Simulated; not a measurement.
# RbLi (SMILES [Li][Rb]) at 6 levels

We compute a comparison of 6 runs (B2PLYP/STO-3G, SVWN5/STO-3G, r2SCAN0/STO-3G, revPBE/STO-3G, UMP2/STO-3G, CCSDT/STO-3G) of RbLi. 

The results are computed with an electronic-structure code.

1 further run of the same task is left out (set aside as unsound or not needed).

### 1 The structure to begin with

RbLi has 2 atoms, charge 0, and is taken as a singlet. SMILES: `[Li][Rb]`. The Rb2–Li1 distance was set to 7.876 Å, away from the relaxed value.

### 2 The energy at B2PLYP/STO-3G (run 1)

The input, input.yaml:

```yaml
crystal:
  periodic: [false, false, false]
  atoms:
    - {symbol: Li, position_ang: [0.000000, 0.000000, -4.725530]}
    - {symbol: Rb, position_ang: [0.000000, 0.000000, 3.150370]}
basis:
  gaussian: {orbitals: STO-3G}
hamiltonian: {xc: {name: B2PLYP}}
correlation: {frozen_orbitals: {Li: 0, Rb: 14}}
accuracy: high
```

Run with:

```bash
dft run input.yaml --threads 1 --pin off --max-ram 2610MiB --events-out events.jsonl --progress --plain --runs-dir runs
```

Output:

```text
Warning: RAYON_NUM_THREADS=1 ignored (pool sized by the plan → 1); use --threads N
Functional definition: B2PLYP
  name "B2PLYP"
  parameter a = 0.53
  parameter c = 0.27
  exchange = (1 - a)*b88_x + a*exact_x
  correlation = (1 - c)*lyp_c + c*(mp2_os + mp2_ss)
334 factors; integrals over basis functions are off by at most 5.0e-9 eV
mean field evaluation 1: about -79349.3292 eV, gradient 7.4e0 eV
mean field evaluation 2: about -79349.3375 eV, gradient 7.4e0 eV
mean field evaluation 4: about -79349.4518 eV, gradient 4.6e0 eV
mean field evaluation 8: about -79349.4521 eV, gradient 4.6e0 eV
mean field evaluation 16: about -79349.8357 eV, gradient 1.3e-3 eV
mean field -79349.83567692 eV, -2916.0526758765 hartree, gradient 3.5e-8 eV, S^2 0.000000; 0 other end points of the search recorded, 0 dependent functions left out; unrestricted orbitals would lower it
14 core orbitals not correlated: weight in the atoms' cores, before any rotation towards them, 1.000 or more for the frozen orbitals, at most 0.000 for the correlated occupied ones
reference -79349.83570069 eV, -2916.0526767500 hartree; 6, 6 occupied and 7, 7 virtual orbitals, 334 factors
second order -2.18461464 eV of doubles, -0.00000000 eV of singles
Total energy: -79350.42554664 eV, -2916.0743531890 hartree
```

It took 2.9 s on 1 thread of Arm Neoverse V2, shared host; peak memory 0.12 GiB.

### 3 A single-point energy at SVWN5/STO-3G (run 2)

The input, run.yaml:

```yaml
crystal:
  periodic: [false, false, false]
  atoms:
    - symbol: Li
      position_ang: [0.000000, 0.000000, -4.725530]
    - symbol: Rb
      position_ang: [0.000000, 0.000000, 3.150370]
basis:
  gaussian: {orbitals: STO-3G}
accuracy: high
hamiltonian: {xc: {name: SVWN5}}
```

Run with:

```bash
dft run run.yaml --threads 1 --pin off --max-ram 2610MiB --events-out events.jsonl --progress --plain --runs-dir runs
```

Output:

```text
Warning: RAYON_NUM_THREADS=1 ignored (pool sized by the plan → 1); use --threads N
Functional definition: SVWN5
  name "SVWN5"
  exchange = slater_x
  correlation = vwn5_c
334 factors; integrals over basis functions are off by at most 5.0e-9 eV
mean field evaluation 1: about -79245.6796 eV, gradient 8.8e0 eV
mean field evaluation 2: about -79235.2840 eV, gradient 1.9e1 eV
mean field evaluation 4: about -79235.8794 eV, gradient 1.4e1 eV
mean field evaluation 8: about -79245.8541 eV, gradient 4.8e0 eV
mean field evaluation 16: about -79247.1952 eV, gradient 2.0e-9 eV
mean field -79247.19518661 eV, -2912.2807074296 hartree, gradient 2.3e-8 eV, S^2 0.000000; 0 other end points of the search recorded, 0 dependent functions left out
reference -79247.19518962 eV, -2912.2807075405 hartree; 20, 20 occupied and 7, 7 virtual orbitals, 334 factors
Total energy: -79247.19518962 eV, -2912.2807075405 hartree
```

It took 1 s on 1 thread of Arm Neoverse V2, shared host; peak memory 0.11 GiB.

Run 3 isn't shown in full; the table further down has it.

### 4 A single-point energy at revPBE/STO-3G (run 4)

The input, molecule.yaml:

```yaml
crystal:
  periodic: [false, false, false]
  atoms:
    - {symbol: Li, position_ang: [0.000000, 0.000000, -4.725530]}
    - {symbol: Rb, position_ang: [0.000000, 0.000000, 3.150370]}
basis:
  gaussian: {orbitals: STO-3G}
hamiltonian: {xc: {name: revPBE}}
accuracy: high
```

Run with:

```bash
dft run molecule.yaml --threads 1 --pin off --max-ram 2610MiB --events-out events.jsonl --progress --plain --runs-dir runs
```

Output:

```text
Warning: RAYON_NUM_THREADS=1 ignored (pool sized by the plan → 1); use --threads N
Functional definition: revPBE
  name "revPBE"
  parameter kappa = 1.245
  parameter beta = 0.06672455060314922
  exchange = pbe_x(kappa = kappa, mu = beta*pi^2/3)
  correlation = pbe_c(beta = beta)
334 factors; integrals over basis functions are off by at most 5.0e-9 eV
mean field evaluation 1: about -79351.5989 eV, gradient 8.7e0 eV
mean field evaluation 2: about -79340.2334 eV, gradient 1.9e1 eV
mean field evaluation 4: about -79340.8112 eV, gradient 1.4e1 eV
mean field evaluation 8: about -79351.7668 eV, gradient 5.0e0 eV
mean field evaluation 16: about -79352.8490 eV, gradient 1.1e-8 eV
mean field -79352.84895220 eV, -2916.1634117006 hartree, gradient 2.4e-8 eV, S^2 0.000000; 0 other end points of the search recorded, 0 dependent functions left out
reference -79352.84895606 eV, -2916.1634118424 hartree; 20, 20 occupied and 7, 7 virtual orbitals, 334 factors
Total energy: -79352.84895606 eV, -2916.1634118424 hartree
```

Run time: 1.6 s. Hardware: 1 thread of Arm Neoverse V2, shared host; peak memory 0.12 GiB.

Run 5 isn't shown in full; the table further down has it.

### 5 The energy at CCSDT/STO-3G (run 6)

The input, in.yaml:

```yaml
crystal:
  periodic: [false, false, false]
  atoms:
    - {symbol: Li, position_ang: [0.000000, 0.000000, -4.725530]}
    - {symbol: Rb, position_ang: [0.000000, 0.000000, 3.150370]}
basis:
  gaussian:
    orbitals: STO-3G
correlation:
  method: ccsdt
  frozen_orbitals: {Li: 0, Rb: 14}
accuracy: high
scf:
  omitted_lower_state_checks: [cluster_reference, increment]
```

Run with:

```bash
dft run in.yaml --threads 1 --pin off --max-ram 2610MiB --events-out events.jsonl --progress --plain --runs-dir runs
```

Output:

```text
Warning: RAYON_NUM_THREADS=1 ignored (pool sized by the plan → 1); use --threads N
[... 12 lines left out ...]
14 core orbitals not correlated: weight in the atoms' cores, before any rotation towards them, 1.000 or more for the frozen orbitals, at most 0.000 for the correlated occupied ones
[... 24 lines left out ...]
Total energy: -79320.85833107 eV, -2914.9877780580 hartree
Checks for a lower state left out: cluster_reference, increment
```

Run time: 0.46 s. Hardware: 1 thread of Arm Neoverse V2, shared host.

### 6 The series

```csv
run,level,frozen core orbitals,energy (Eh),wall time
1,B2PLYP/STO-3G,14,-2916.074353,2.9 s
2,SVWN5/STO-3G,–,-2912.280708,1 s
3,r2SCAN0/STO-3G,–,-2916.553333,5.7 s
4,revPBE/STO-3G,–,-2916.163412,1.6 s
5,UMP2/STO-3G,14,-2914.958282,0.82 s
6,CCSDT/STO-3G,14,-2914.987778,0.46 s
```

### 7 Summary of results

```
                                           quantity           value
                                run 6: total energy  -2914.98778 Eh
run 6: correlation energy (14 core orbitals frozen)       -59.2 mEh
                               run 6: T1 diagnostic           0.007
```

Totals of different functionals can't be ranked against each other. In runs 1, 6 the log says that unrestricted orbitals would lower the reference, so the values rest on an unstable closed-shell determinant (other closed-shell runs at this shape may share the fault). In runs 1, 2, 3, 4, 5, 6 the basis is minimal, so the values are rough. In runs 1, 2, 3, 4, 5, 6 relativity is left out where basis or elements ask for it. Spin contamination of the reference: run 5 ⟨S²⟩ = 0.44. All runs together took 13 s, the longest 5.7 s.
